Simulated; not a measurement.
**GdB2 (AlB2 type): Hubbard U from linear response**

What U does linear response give for GdB2 (AlB2 type), and how much does it depend on the protocol?

Computed with an electronic-structure code (DFT with U by linear response, scalar-relativistic, plane waves, PAW, unless a step's input says otherwise).

2 further runs of the same task are left out: 2 set aside as unsound or not needed.

## Step 1: Starting point

It takes space group P6/mmm (No. 191, hexagonal). Conventional cell: a = 3.306 Å, b = 3.306 Å, c = 3.957 Å, α = 90.00°, β = 90.00°, γ = 120.00°. Gd (site symmetry 6/mmm) is surrounded by 12 B at 2.75 Å. B (site symmetry -6m2) is surrounded by 3 B at 1.91 Å and 6 Gd at 2.75 Å.

Coordinates:

```cif
data_structure
_symmetry_space_group_name_H-M 'P 1'
_symmetry_Int_Tables_number 1
_cell_length_a 3.3061
_cell_length_b 3.3061
_cell_length_c 3.9572
_cell_angle_alpha 90.000
_cell_angle_beta 90.000
_cell_angle_gamma 120.000
_cell_volume 37.46
loop_
_atom_site_label
_atom_site_type_symbol
_atom_site_fract_x
_atom_site_fract_y
_atom_site_fract_z
_atom_site_occupancy
Gd1 Gd 0.00000 0.00000 0.00000 1
B1 B 0.33333 0.66667 0.50000 1
B2 B 0.66667 0.33333 0.50000 1
```

An earlier run at PBE+U (U_eff = 6 eV on Gd 4f) left this cell at 12.486 Å³/atom and 0.14 GPa (8×8×6 mesh), no gap, moments in the atoms' spheres Gd 7.05 μB.

The cell stays fixed from here on.

## Step 2: PBE, one shot, started from U = 0, 2×2×2 q-mesh, all-electron orthogonalised atomic projectors

Input file input.yaml:

```yaml
crystal:
  lattice:
    - [3.3061152013, 0.0, 0.0]
    - [-1.6530576006, 2.8631797522, 0.0]
    - [0.0, 0.0, 3.9571721614]
  atoms:
    - { symbol: Gd, position: [0.0, 0.0, 0.0], spin: 7.0 }
    - { symbol: B, position: [0.3333333333, 0.6666666667, 0.5] }
    - { symbol: B, position: [0.6666666667, 0.3333333333, 0.5] }
basis:
  ecutwfc: 420
  ecutrho_ratio: 4
kpoints:
  mp_grid: { grid: [8, 8, 6] }
hamiltonian:
  xc: pbe
  hubbard:
    sites: [{ species: Gd, l: f, u_eff: linear-response }]
    lr: { qmesh: [2, 2, 2] }
scf:
  occupations: { method: gaussian, width: 0.05 }
output:
  forces: true
  stress: true
  eigenvalues: true
  populations: true
  hubbard: { sites: [{ species: Gd, l: f }] }
  dos: { projected: true, de: 0.02 }
  write_density: true
  write_potential: true
  elf: true
  volumetric_format: npy
magnetization:
  spin_polarized: true
```

Launch:

```console
$ dft run input.yaml --threads 4 --pin off --max-ram 6144MiB --backend cpu --events-out ev --progress --plain --runs-dir out
```

Standard output:

```text
Warning: output.stress: scf.convergence.dr2_threshold = 1e-7 eV (the SCF's general default) is looser than the 3e-10 eV advised for a printed stress (1e-10 eV for each atom of the cell: 3). What an SCF threshold leaves in a stress goes as its square root, and in the free energy as the threshold itself, and one threshold admits the most on a small cell: of the crystals measured, under no hybrid functional and no lock of the moments, on runs that ended without the residual-converged pass, on stresses that held no estimate of that error, the worst erred by over 100 MPa in a component at 1e-7 eV an atom and by under 5 at 1e-10. Set scf.convergence.dr2_threshold to 3e-10 eV or tighter. The threshold is an SCF's pass mark: one that does not reach it within its budget of iterations ends unconverged, or closes short of it on a stop that the run arms, and scf.convergence.dr2_threshold's page says what that costs each kind of run
Warning: RAYON_NUM_THREADS=4 ignored (pool sized by the plan → 4); use --threads N
Gd: projections on atomic orbitals take those of the free atom [Kr 4d10] 4f7 5s2 5p6 5d1 6s2, of charge +0.00 (hamiltonian.pseudopotentials.projection_atoms); the dataset's partial waves leave at most 2.5e-4 of an orbital's norm unspanned inside its sphere
B: projections on atomic orbitals take those of the free atom [He] 2s2 2p1, of charge +0.00 (hamiltonian.pseudopotentials.projection_atoms); the dataset's partial waves leave at most 3.0e-9 of an orbital's norm unspanned inside its sphere
Engine: dft, aarch64-unknown-linux-gnu
Pseudopotentials: kind: paw
Pseudopotential: Gd, paw, valence charge 18, recommended cutoff 420 eV (normal), Gd.paw
Pseudopotential: B, paw, valence charge 3, recommended cutoff 420 eV (normal), B.paw
Functional definition: PBE
  parameter kappa = 0.804
  parameter beta = 0.06672455060314922
  exchange = pbe_x(kappa = kappa, mu = beta*pi^2/3)
  correlation = pbe_c(beta = beta)
davidson cushion auto → off  (block headroom 4 ≥ Hubbard manifold empty extent 4; pin scf.eigensolver.cushion to override)
LR-U cycle 1: input U_eff = [0.000] eV
Crystal: 3 atoms, lattice volume = 37.459 Å³
Basis set: ecut = 420 eV, 745 PW (Γ), exchange–correlation on 48×48×54 points (8 copies of the dense FFT grid, shifted against one another)
Bands: 20, of which v1, the nominal top of the filled ones, is band 12 counted from 1 (11 counted from 0)
Symmetry: 24 space group operations
Space group: P6/mmm (ITA 191), of the structure as read, at distance tolerance 3.3e-5 Å
Magnetic group: BNS 191.233 (UNI 1463), of the structure as read, at distance tolerance 3.3e-5 Å
k-points: 40 of 384
Non-local potential: Gd, projectors of the file, l = 0: 3, l = 1: 2, l = 2: 2, l = 3: 3
Non-local potential: B, projectors of the file, l = 0: 2, l = 1: 2, l = 2: 1
PAW form: soft (Blöchl's): semilocal exchange-correlation on the pseudo side does not see the compensation charge
PAW one-centre angular grid: Gd, 590 points (default); XC on 64 Gauss nodes
PAW one-centre angular grid: B, 110 points (default); XC on 64 Gauss nodes
Initial density: superposition of atomic densities (chi_scale 0.1, normalization cell, long waves kept (reshape's long-wave potential 0.00 eV rms))
Starting moments: Σ|m| = 7 μB on 1 of 3 sites
Initial wavefunctions: pseudopotential atomic-orbital guess
Functional: x = pbe(κ = 0.804, μ = 0.2195149727645171), c = pbe(β = 0.06672455060314922)
iter 1 solved again at ethr=5.91e-2 eV; its pass at ethr=1.00e-1 eV (dr2=1.42e1 eV) is discarded
SCF iter   1: F=—  HF=-9644.822369 eV  |F-HF|=—  |Δ(HF+E_count)|=         —  Δρ=2.85e-1 (↑1.28e-1 ↓2.85e-1)  dr2=1.42e1  dr2_m=1.39e1  M=6.836 μB ∫|m|=6.943 μB  β_m=1.00  ethr=5.91e-2  ⟨swp⟩=2.0  Hψ=7489  notcnv=0
preconditioner: auto → none  [metal: Δε(μ)=0.019 eV  Ē_g=11.346 eV  σ=0.050 eV  W_gap=0.21  n_scr=8 (ndim 8)  ℏωp=28.5 eV  f_vac=0.000  D(μ)=3.46/eV (n_scr^D=40)  sad-step TF]
iter 2 solved again at ethr=3.51e-3 eV; its pass at ethr=5.91e-2 eV (dr2=8.42e-1 eV) is discarded
SCF iter   2: F=—  HF=-9641.401359 eV  |F-HF|=—  |Δ(HF+E_count)|=    3.42e0  Δρ=6.59e-2 (↑6.59e-2 ↓5.09e-2)  dr2=8.30e-1  dr2_m=1.05e0  M=7.090 μB ∫|m|=7.136 μB  β_m=1.00  ethr=3.51e-3  ⟨swp⟩=3.5  Hψ=7341  notcnv=0  defer=8
SCF iter   3: F=—  HF=-9642.161664 eV  |F-HF|=—  |Δ(HF+E_count)|=   7.60e-1  Δρ=2.31e-2 (↑9.96e-3 ↓2.31e-2)  dr2=3.78e-1  dr2_m=3.65e-2  M=7.168 μB ∫|m|=7.221 μB  β_m=1.00  ethr=3.46e-3  ⟨swp⟩=4.2  Hψ=4562  notcnv=0  defer=7
SCF iter   4: F=—  HF=-9643.688706 eV  |F-HF|=—  |Δ(HF+E_count)|=    1.53e0  Δρ=1.02e-2 (↑1.02e-2 ↓8.19e-3)  dr2=1.05e-1  dr2_m=8.38e-4  M=7.196 μB ∫|m|=7.257 μB  β_m=0.30  ethr=1.57e-3  ⟨swp⟩=3.7  Hψ=3918  notcnv=0  defer=7
Mixer restart at iter 4: flushing history
spin-set hold released at iteration 4 (site moments contracting): the magnetisation degrees of freedom join the quasi-Newton model from the next iteration; the mixer history was flushed
SCF iter   5: F=—  HF=-9644.599150 eV  |F-HF|=—  |Δ(HF+E_count)|=   9.10e-1  Δρ=3.69e-3 (↑3.69e-3 ↓3.39e-3)  dr2=1.08e-2  dr2_m=7.85e-4  M=7.196 μB ∫|m|=7.249 μB  β_m=0.65  ethr=4.36e-4  ⟨swp⟩=3.6  Hψ=3995  notcnv=0  defer=4
SCF iter   6: F=—  HF=-9645.830374 eV  |F-HF|=—  |Δ(HF+E_count)|=    1.23e0  Δρ=2.76e-2 (↑2.76e-2 ↓1.56e-2)  dr2=9.46e-1  dr2_m=1.60e-2  M=7.145 μB ∫|m|=7.214 μB  β_m=0.46  ethr=4.49e-5  ⟨swp⟩=5.4  Hψ=6409  notcnv=0  defer=7
SCF iter   7: F=—  HF=-9645.494180 eV  |F-HF|=—  |Δ(HF+E_count)|=   3.36e-1  Δρ=1.25e-3 (↑1.12e-3 ↓1.25e-3)  dr2=3.90e-4  dr2_m=3.63e-4  M=7.218 μB ∫|m|=7.273 μB  β_m=0.47  ethr=4.49e-5  ⟨swp⟩=5.2  Hψ=6410  notcnv=0  defer=4
[... 9 lines left out ...]
SCF 1 converged in 16 iterations: F = -9645.495648 eV  dr2 = 9.74e-13
LR-U reference ψ shed before the perturbed-orbit SCFs — 0.02 GiB of wavefunction and exchange-operator storage released
NSCF: frozen V_eff on 40 k-points
NSCF: frozen V_eff on 168 k-points
DFPT response loops at q = (0, -0.5, 0) (fractional): preconditioner auto → Kerker (q_TF=auto, 2.533 Å⁻¹) (partly filled bands, converged f_vac=0.000); β = 1.00, the filter's whole step (`scf.mixing.beta` (0.30) is not read by the response loops under this deck's `scf.mixing.preconditioner`; to damp them name `kerker` or `kerker_dos`, under which they read `scf.mixing.beta`, and type it under 1.00, their step now; both keys bind the ground state too); Broyden in place of MSR1
NSCF: frozen V_eff on 168 k-points
DFPT response loops at q = (0, -0.5, -0.5) (fractional): mixed as the last ones told, above
NSCF: frozen V_eff on 40 k-points
DFPT response loops at q = (0, 0, 0) (fractional): mixed as the last ones told, above
NSCF: frozen V_eff on 80 k-points
DFPT response loops at q = (0, 0, -0.5) (fractional): mixed as the last ones told, above
LR-U cycle 1: largest |computed − input| of the U and V asked for = 5.5997 eV
LR-U result after 1 cycle(s), on the 2×2×2 q mesh at shift [0, 0, 0]:
  orbit [0]: n₀ = 7.0623, χ₀ = -0.0716 eV⁻¹, χ = -0.0511 eV⁻¹, U = 5.600 eV (written back: yes)
  q = [0.0000, 0.0000, 0.0000], weight 0.1250: sites [0] shifted on 40 pairs of k-points with 20 bands, 6 passes, the loops' stops and last bands leave some 6.9e-6 eV⁻¹ in χ
  q = [0.0000, 0.0000, -0.5000], weight 0.1250: sites [0] shifted on 40 pairs of k-points with 20 bands, 7 passes, the loops' stops and last bands leave some 6.5e-6 eV⁻¹ in χ
  q = [0.0000, -0.5000, 0.0000], weight 0.3750: sites [0] shifted on 84 pairs of k-points with 20 bands, 6 passes, the loops' stops and last bands leave some 7.2e-6 eV⁻¹ in χ
  q = [0.0000, -0.5000, -0.5000], weight 0.3750: sites [0] shifted on 84 pairs of k-points with 20 bands, 6 passes, the loops' stops and last bands leave some 7.0e-6 eV⁻¹ in χ
[... 1 line left out ...]
preconditioner: auto → none  [metal: Δε(μ)=0.030 eV  Ē_g=13.297 eV  σ=0.050 eV  W_gap=0.33  n_scr=8 (ndim 8)  ℏωp=28.5 eV  f_vac=0.000  D(μ)=1.49/eV (n_scr^D=8)  sad-step TF]
[... 1 line left out ...]
SCF iter   3: F=—  HF=-9641.745198 eV  |F-HF|=—  |Δ(HF+E_count)|=    2.03e0  Δρ=9.96e-3 (↑6.70e-3 ↓9.96e-3)  dr2=1.01e-1  dr2_m=3.30e-3  M=7.277 μB ∫|m|=7.392 μB  β_m=1.00  ethr=3.10e-3  ⟨swp⟩=3.3  Hψ=3592  notcnv=0  defer=97
SCF iter   4: F=—  HF=-9643.546272 eV  |F-HF|=—  |Δ(HF+E_count)|=    1.80e0  Δρ=4.45e-3 (↑4.45e-3 ↓4.01e-3)  dr2=1.52e-2  dr2_m=1.36e-3  M=7.267 μB ∫|m|=7.380 μB  β_m=0.30  ethr=4.20e-4  ⟨swp⟩=2.7  Hψ=4088  notcnv=0  defer=117
SCF iter   5: F=—  HF=-9644.448875 eV  |F-HF|=—  |Δ(HF+E_count)|=   9.03e-1  Δρ=3.20e-3 (↑3.20e-3 ↓2.94e-3)  dr2=1.67e-3  dr2_m=3.04e-3  M=7.261 μB ∫|m|=7.370 μB  β_m=0.30  ethr=6.35e-5  ⟨swp⟩=3.3  Hψ=3581  notcnv=0  defer=117
Mixer restart at iter 5: flushing history
spin-set hold released at iteration 5 (site moments contracting): the magnetisation degrees of freedom join the quasi-Newton model from the next iteration; the mixer history was flushed
SCF iter   6: F=—  HF=-9644.879734 eV  |F-HF|=—  |Δ(HF+E_count)|=   4.31e-1  Δρ=3.56e-3 (↑1.61e-3 ↓3.56e-3)  dr2=1.17e-3  dr2_m=2.14e-3  M=7.261 μB ∫|m|=7.368 μB  β_m=0.65  ethr=6.95e-6  ⟨swp⟩=2.3  Hψ=3027  notcnv=0  defer=117
SCF iter   7: F=—  HF=-9645.323807 eV  |F-HF|=—  |Δ(HF+E_count)|=   4.44e-1  Δρ=6.32e-3 (↑6.32e-3 ↓2.19e-3)  dr2=3.96e-2  dr2_m=2.32e-3  M=7.261 μB ∫|m|=7.354 μB  β_m=0.50  ethr=4.86e-6  ⟨swp⟩=4.2  Hψ=4994  notcnv=0  defer=118
SCF iter   8: F=—  HF=-9645.307053 eV  |F-HF|=—  |Δ(HF+E_count)|=   1.68e-2  Δρ=1.17e-3 (↑1.17e-3 ↓1.00e-3)  dr2=2.15e-4  dr2_m=3.85e-4  M=7.259 μB ∫|m|=7.358 μB  β_m=0.56  ethr=4.86e-6  ⟨swp⟩=3.4  Hψ=4119  notcnv=0  defer=115
SCF iter   9: F=—  HF=-9645.307179 eV  |F-HF|=—  |Δ(HF+E_count)|=   1.25e-4  Δρ=5.03e-4 (↑4.50e-4 ↓5.03e-4)  dr2=2.86e-5  dr2_m=7.53e-5  M=7.258 μB ∫|m|=7.358 μB  β_m=0.66  ethr=8.97e-7  ⟨swp⟩=2.3  Hψ=2786  notcnv=0  defer=109
SCF iter  10: F=—  HF=-9645.307246 eV  |F-HF|=—  |Δ(HF+E_count)|=   6.74e-5  Δρ=1.61e-4 (↑1.61e-4 ↓1.19e-4)  dr2=1.82e-5  dr2_m=5.11e-6  M=7.258 μB ∫|m|=7.358 μB  β_m=0.61  ethr=1.19e-7  ⟨swp⟩=2.1  Hψ=2537  notcnv=0  defer=109
SCF iter  11: F=-9645.307242 eV  HF=-9645.307242 eV  |F-HF|=7.89e-8  |Δ(HF+E_count)|=   3.67e-6  Δρ=1.48e-5 (↑1.13e-5 ↓1.48e-5)  dr2=5.57e-9  dr2_m=5.67e-8  M=7.258 μB ∫|m|=7.358 μB  ethr=4.17e-10  ⟨swp⟩=12.7  Hψ=13529  notcnv=0
SCF 2 converged in 11 iterations: F = -9645.307242 eV  dr2 = 5.57e-9
SCF converged after 11 iterations
Magnetization: 7.2581 μB (15.6291 up, 8.3709 down)
Absolute magnetization: 7.3583 μB (∫|ρ↑−ρ↓|, with the PAW one-centre terms)
Spin contamination: 0.0224 ħ² per cell (⟨S²⟩ above its minimum at these occupations)
Per-site moments (μB) at R_I (Å): [(7.048055049535975, 1.1340576146151886), (-0.017544761637296083, 0.7873744318500091), (-0.017544761637296256, 0.7873744318500091)]
Free energy (F): -9645.307242 eV
Harris-Foulkes:  -9645.307242 eV  (|F-HF|=7.89e-8)
Internal energy: -9645.306471 eV  (E = F + TS)
E sigma→0 (E₀):  -9645.306856 eV
Entropy (-TS):   -0.000772 eV (-0.257 meV/atom)
Fermi energy:    14.175867 eV
--- Per-component energies (eV) ---
  E_band       = 53.806914
  E_kinetic    = 504.026540
  E_local      = -1927.665217  (includes V_loc(G=0)·N_el)
  E_nonlocal   = 304.923003
  E_hartree    = 815.117365
  E_xc         = -300.556326
  E_vxc        = -333.253610  (∫ρ·V_xc dr)
  E_hubbard    = 0.112040  (on-site DFT+U / exact-exchange correction)
  E_vhub       = -19.415669  (the Hubbard potential's part of the band-sum identity)
  E_paw        = -6603.252621  (= ΣΔE_a)
  E_vpaw       = -105.040261  (= ΣTr[D̂ρ^β])
  E_aug_tail   = -0.000005  (compensation charges beyond the density's cutoff)
  E_ewald      = -2438.011249
  E_smearing   = -0.000772  (= −TS)
  E_closure    = 0.000000  (closes the sum)
  Σ components = -9645.307242   (vs F -9645.307242, Δ=0.00e0)
--- Forces (eV/Å), atoms counted from 1 ---
  atom   1  Gd    -0.00000000    -0.00000000     0.00000000
  atom   2  B     -0.00000000    -0.00000000     0.00000000
  atom   3  B      0.00000000     0.00000000     0.00000000
  max |Σ_I F_I| component: 3.70e-17 eV/Å
--- Stress (GPa, compression-positive) ---
        0.042231       0.000000      -0.000000
        0.000000       0.042231       0.000000
       -0.000000       0.000000       0.089316
  P = ⅓ Tr σ = 0.0579 GPa (0.579 kbar)
--- Band table (eV; the first three rows and the last of 80) ---
  k-point 0 ↑: bands = ["-29.9024", "-7.3789", "-6.7931", "-6.7931", "3.5270", "7.5097", "7.6262", "7.6965", "7.6965", "7.7430", "7.7430", "7.8346", "12.8815", "13.1320", "13.4447", "13.4447", "19.0539", "19.0539", "19.6672", "19.7843"]
  k-point 1 ↑: bands = ["-29.9003", "-7.4600", "-6.7889", "-6.7889", "3.8855", "7.5111", "7.6187", "7.6855", "7.6855", "7.7521", "7.7521", "7.8346", "11.3683", "13.6654", "13.6654", "14.5163", "18.3451", "18.3451", "18.4912", "18.4912"]
  k-point 2 ↑: bands = ["-29.8962", "-7.6155", "-6.7805", "-6.7805", "4.7428", "7.5139", "7.6151", "7.6640", "7.6640", "7.7708", "7.7708", "7.8347", "9.7917", "14.2567", "14.2567", "15.8498", "17.2184", "17.2184", "17.3256", "17.3256"]
  k-point 39 ↓: bands = ["-26.6247", "-5.6181", "-5.2245", "-5.0997", "6.8212", "7.9065", "11.2983", "13.6131", "14.1675", "18.2759", "18.3996", "18.4281", "18.4592", "18.5732", "18.6262", "18.6960", "20.6168", "21.9730", "22.0899", "22.7113"]
Occupation matrices written to <dir>
--- Löwdin populations: 3 sites ---
  site symbol       q [e]    m [muB]
     0     Gd     17.4192     7.2856
     1      B      3.2795    -0.0130
     2      B      3.2795    -0.0130
  spilling = 0.000905 (of n_electrons = 24.000000)
--- Occupation matrices: 1 shell (run DFT+U table (all-electron-ortho-atomic); ε = 9.07e-4) ---
  Gd0 f_4F: site group D6h (6/mmm)
  Gd0 f_4F up     Tr n = 6.9872  λ = 0.998 0.998 0.998 0.998 0.998 0.999 0.999  [7× z3 0.14 E1u(0.29)]
  Gd0 f_4F dn     Tr n = 0.0274  λ = 0.002 0.002 0.003 0.004 0.004 0.006 0.006  [2× x(x2-3y2) 0.50 B1u(0.50) | 3× z3 0.33 E1u(0.67) | 2× z(x2-y2) 0.50 E2u(1.00)]
  Tr n, λ and their labels are of the run-group-symmetrised matrices; stabiliser: 24 of 48 elements of G0×{1,Θ} (closed), max defect 3.0e-15 at τ = 1.9e-4
```

Wall time 33 s (4 threads of Arm Neoverse N1, shared host); peak memory 0.59 GiB.

Read off: volume 12.486 Å³/atom, pressure 0.06 GPa, a metal on this mesh, moments in the atoms' spheres Gd 7.05 μB.

U = χ0⁻¹ − χ⁻¹ is taken from the full response matrices; their on-site elements and the result:

```tsv
shell on atoms	occupation in the state that responds	χ0 (1/eV)	χ (1/eV)	U (eV)
Gd 1	7.06	-0.0716	-0.0511	5.60
```

Counts of states by energy window, in eV from the Fermi level:

```tsv
from	to	up	down	Gd 4f	B 2p	Gd 5d
-7	-6	6.99	0.09	6.78	0.14	0.05
-6	-5	0.40	0.38	0.10	0.33	0.11
-5	-4	0.31	0.24	0.02	0.29	0.09
-4	-3	0.40	0.37	0.01	0.51	0.12
-3	-2	0.80	0.70	0.01	1.05	0.29
-2	-1	0.94	0.99	0.02	1.29	0.49
-1	0	0.81	0.58	0.01	0.75	0.57
0	1	0.31	0.57	0.02	0.26	0.56
1	2	0.06	0.14	0.01	0.05	0.13
```

Below -7 eV the file holds 1.9 more states, down to its end at -10 eV.

(Part 1 of 4 ends here.)
